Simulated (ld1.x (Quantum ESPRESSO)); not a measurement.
# How the rcutus of the s waves shapes a PAW potential for Er, part 2 of 2

One potential is built and tested. Then the rcutus of the s waves is changed, to learn what it costs or gains.

ld1.x (Quantum ESPRESSO) 7.5; first potential PBE, scalar-relativistic. The steps go on from the part before.

## 6. Now with rcutus of the s waves (bohr) = 2.66

Er.in

```
 &input
   title='Er', zed=68., rel=1, dft='PBE', iswitch=3,
   config='[Xe] 4f12 5d0 6s2 6p0',
   nld=4, rlderiv=3.35, eminld=-6.0, emaxld=5.0, deld=0.02
 /
 &inputp
   pseudotype=3, lpaw=.true., tm=.true., lloc=-1, rcloc=3.00,
   nlcc=.false.,
   which_augfun='BESSEL', rmatch_augfun=0.90,
   file_pseudopw='Er.UPF', file_wfcaegen='ae.wfc', file_wfcncgen='nc.wfc', file_beta='beta', file_chi='chi', file_wfcusgen='us.wfc'
 /
8
5S  1  0   2.00   0.00  1.60  2.66  0.0
6S  2  0   2.00   0.00  1.60  2.66  0.0
5P  2  1   6.00   0.00  2.00  2.25  0.0
6P  3  1   0.00   0.00  2.00  2.25  0.0
5D  3  2   0.00   0.00  2.30  3.10  0.0
5D  3  2   0.00   2.45  2.30  3.10  0.0
4F  4  3  12.00   0.00  1.00  1.15  0.0
4F  4  3   0.00   0.95  1.00  1.15  0.0
 &test
   configts(1)='4f12 5s2 5p6 5d0 6s2 6p0'
 /
```

On the command line:

```sh
ld1.x < Er.in > Er.out
```

The output, Er.out (without the banner and most projector matrices):

```text
     Program LD1 v.7.5
     [... all-electron run as in step 2 ...]


     --------------------- Generating PAW atomic setup --------------------

      Generating local potential from pseudized AE potential:
      Matching radius rcloc =   3.0000

      Local pseudo, rcloc= 3.021 Estimated cut-off energy=     2.64 Ry

      Computing core charge for PAW:

       r > 0.67 : true rho core
       r < 0.67 : rho core = a sin(br)/r    a=  71.16  b=   3.80

      Integrated core pseudo-charge :  17.92
      Wfc-us  5S rcutus= 2.666  Estimated cut-off energy=     8.26 Ry
      Wfc-us  6S rcutus= 2.666  Estimated cut-off energy=    16.80 Ry
      Wfc-us  5P rcutus= 2.238  Estimated cut-off energy=    16.82 Ry
      Wfc-us  6P rcutus= 2.238  Estimated cut-off energy=    30.39 Ry
      Wfc-us  5D rcutus= 3.097  Estimated cut-off energy=    11.75 Ry
      Wfc-us  5D rcutus= 3.097  Estimated cut-off energy=    11.53 Ry
      Wfc-us  4F rcutus= 1.139  Estimated cut-off energy=   121.81 Ry
      Wfc-us  4F rcutus= 1.139  Estimated cut-off energy=   138.75 Ry

     Required augmentation: BESSEL   radius:    0.900000
     Suggested rho cutoff for augmentation: 186.76 Ry

     Estimated PAW energy = -886.036535 Ryd

     The PAW screened D coefficients
    -2.53302     0.52486     0.00000     0.00000     0.00000     0.00000
     0.00000     0.00000
     0.52486     0.05157     0.00000     0.00000     0.00000     0.00000
     0.00000     0.00000
     0.00000     0.00000    -1.76465    -0.33475     0.00000     0.00000
     0.00000     0.00000
     0.00000     0.00000    -0.33475    -0.16151     0.00000     0.00000
     0.00000     0.00000
     0.00000     0.00000     0.00000     0.00000    -0.17631     0.00497
     0.00000     0.00000
     0.00000     0.00000     0.00000     0.00000     0.00497     0.34746
     0.00000     0.00000
     0.00000     0.00000     0.00000     0.00000     0.00000     0.00000
    -7.86227    -3.80106
     0.00000     0.00000     0.00000     0.00000     0.00000     0.00000
    -3.80106    -2.09166

     The PAW descreened D coefficients (US)
     4.79879    -4.66744     0.00000     0.00000     0.00000     0.00000
     0.00000     0.00000
    -4.66744    -5.71423     0.00000     0.00000     0.00000     0.00000
     0.00000     0.00000
     0.00000     0.00000    -0.69760    -1.39982     0.00000     0.00000
     0.00000     0.00000
     0.00000     0.00000    -1.39982    -0.73742     0.00000     0.00000
     0.00000     0.00000
     0.00000     0.00000     0.00000     0.00000     2.19138     3.39896
     0.00000     0.00000
     0.00000     0.00000     0.00000     0.00000     3.39896     2.82781
     0.00000     0.00000
     0.00000     0.00000     0.00000     0.00000     0.00000     0.00000
    -3.79394    -1.40363
     0.00000     0.00000     0.00000     0.00000     0.00000     0.00000
    -1.40363    -0.66637

     ------------------- End of pseudopotential generation -------------------

     [... all-electron run as in step 2 ...]


     Computing logarithmic derivative in   3.35940
     Computing logarithmic derivative in   3.35940
     Computing the partial wave expansion
     R is outside the sphere for l=    0 j= 0.00
     R is outside the sphere for l=    0 j= 0.00
     R is outside the sphere for l=    1 j= 0.00
     R is outside the sphere for l=    1 j= 0.00
     R is outside the sphere for l=    2 j= 0.00
     R is outside the sphere for l=    2 j= 0.00
     R is outside the sphere for l=    3 j= 0.00
     R is outside the sphere for l=    3 j= 0.00

     ---------------------- Testing the pseudopotential ----------------------

     Er
     scalar relativistic calculation

     atomic number is 68.00   valence charge is 22.00
     dft = SLA  PW   PBX  PBC   lsd =0 sic =0 latt =0  beta=0.20 tr2=1.0E-14
     mesh =1267 r(mesh) = 100.03222 xmin = -7.00 dx = 0.01250

     n l     nl             e AE (Ry)        e PS (Ry)    De AE-PS (Ry)
     4 3     4F   1(12.00)       -0.23043       -0.23145        0.00103
     1 0     5S   1( 2.00)       -3.81161       -3.81266        0.00105
     2 1     5P   1( 6.00)       -1.93906       -1.93974        0.00067
     3 2     5D   1( 0.00)       -0.06717       -0.06757        0.00040
     2 0     6S   1( 2.00)       -0.28155       -0.28154       -0.00002
     3 1     6P   1( 0.00)       -0.08328       -0.08341        0.00013

     eps = 2.3E-15  iter = 23

     Etot =  -26172.745710 Ry,  -13086.372855 Ha, -356098.346315 eV
     Etotps =  -886.036521 Ry,    -443.018260 Ha,  -12055.140996 eV

     Ekin =     716.184945 Ry,     358.092473 Ha,    9744.192587 eV
     Encl =   -1420.197840 Ry,    -710.098920 Ha,  -19322.775981 eV
     Ehrt =     373.237178 Ry,     186.618589 Ha,    5078.150504 eV
     Ecxc =    -555.260804 Ry,    -277.630402 Ha,   -7554.708106 eV

     ---------------------- End of pseudopotential test ----------------------
```

Wall time 2 s (1 thread, shared host). (Generation and the later configuration tests together.)

The test run was repeated on this file; only its results are given.

7 tests gave no usable energy difference (4f12 5s2 5p6 5d0 6s1 6p0; 4f12 5s2 5p6 5d0 6s0 6p0; 4f11 5s2 5p6 5d0 6s0 6p0; 4f10 5s2 5p6 5d0 6s0 6p0; others); the test run stopped with "negative rho".

Compared with the first run, the loose cutoff stays at 160 Ry and there is no bound ghost.

## 7. All runs side by side

The summary covers parts 1 to 2.

Cutoffs, loose and tight: the cutoffs (Ry, on a coarse ladder) from which the occupation-weighted sum of valence levels, in a spherical-Bessel basis at the reference potential, stays within 10 and 1 mRy of its value at 400 Ry; empty and scattering waves don't count. The number of plane waves in a given cell goes as the cutoff to the power 3/2; it is given for the loose cutoff, relative to the first potential. Test errors are all-electron less pseudo. 

```tsv
rcutus of the s waves (bohr)	outcome	cutoff, loose	cutoff, tight	plane waves, relative	bound ghosts	largest test error (meV)	phase difference near zero (rad)	lowest overlap eigenvalue (Bessel basis)
2.04 (first)	generated	160 Ry	260 Ry	1.00	none	-2.2 (5 tests unsolved)	0.017	0.134
2.66	generated	160 Ry	260 Ry	1.00	none	none usable	0.017	0.131
```

In words: The loose cutoff is 160 Ry at 2.04 and 160 Ry at 2.66.

The first potential by itself. The worst unpolarised test, 4f12 5s2 5p6 5d0 6s1 6p0, is off by 2.2 meV on 6.4 eV; by total energies transferability rates as very good where solved. The test run broke off, so later configurations gave nothing; the verdict rests on few tests. It counts as very hard, with 160 Ry needed at the looser tolerance. The slowest occupied level is 4f: taken alone it needs 160 Ry to come within 1 mRy, against 21 Ry for 6s.
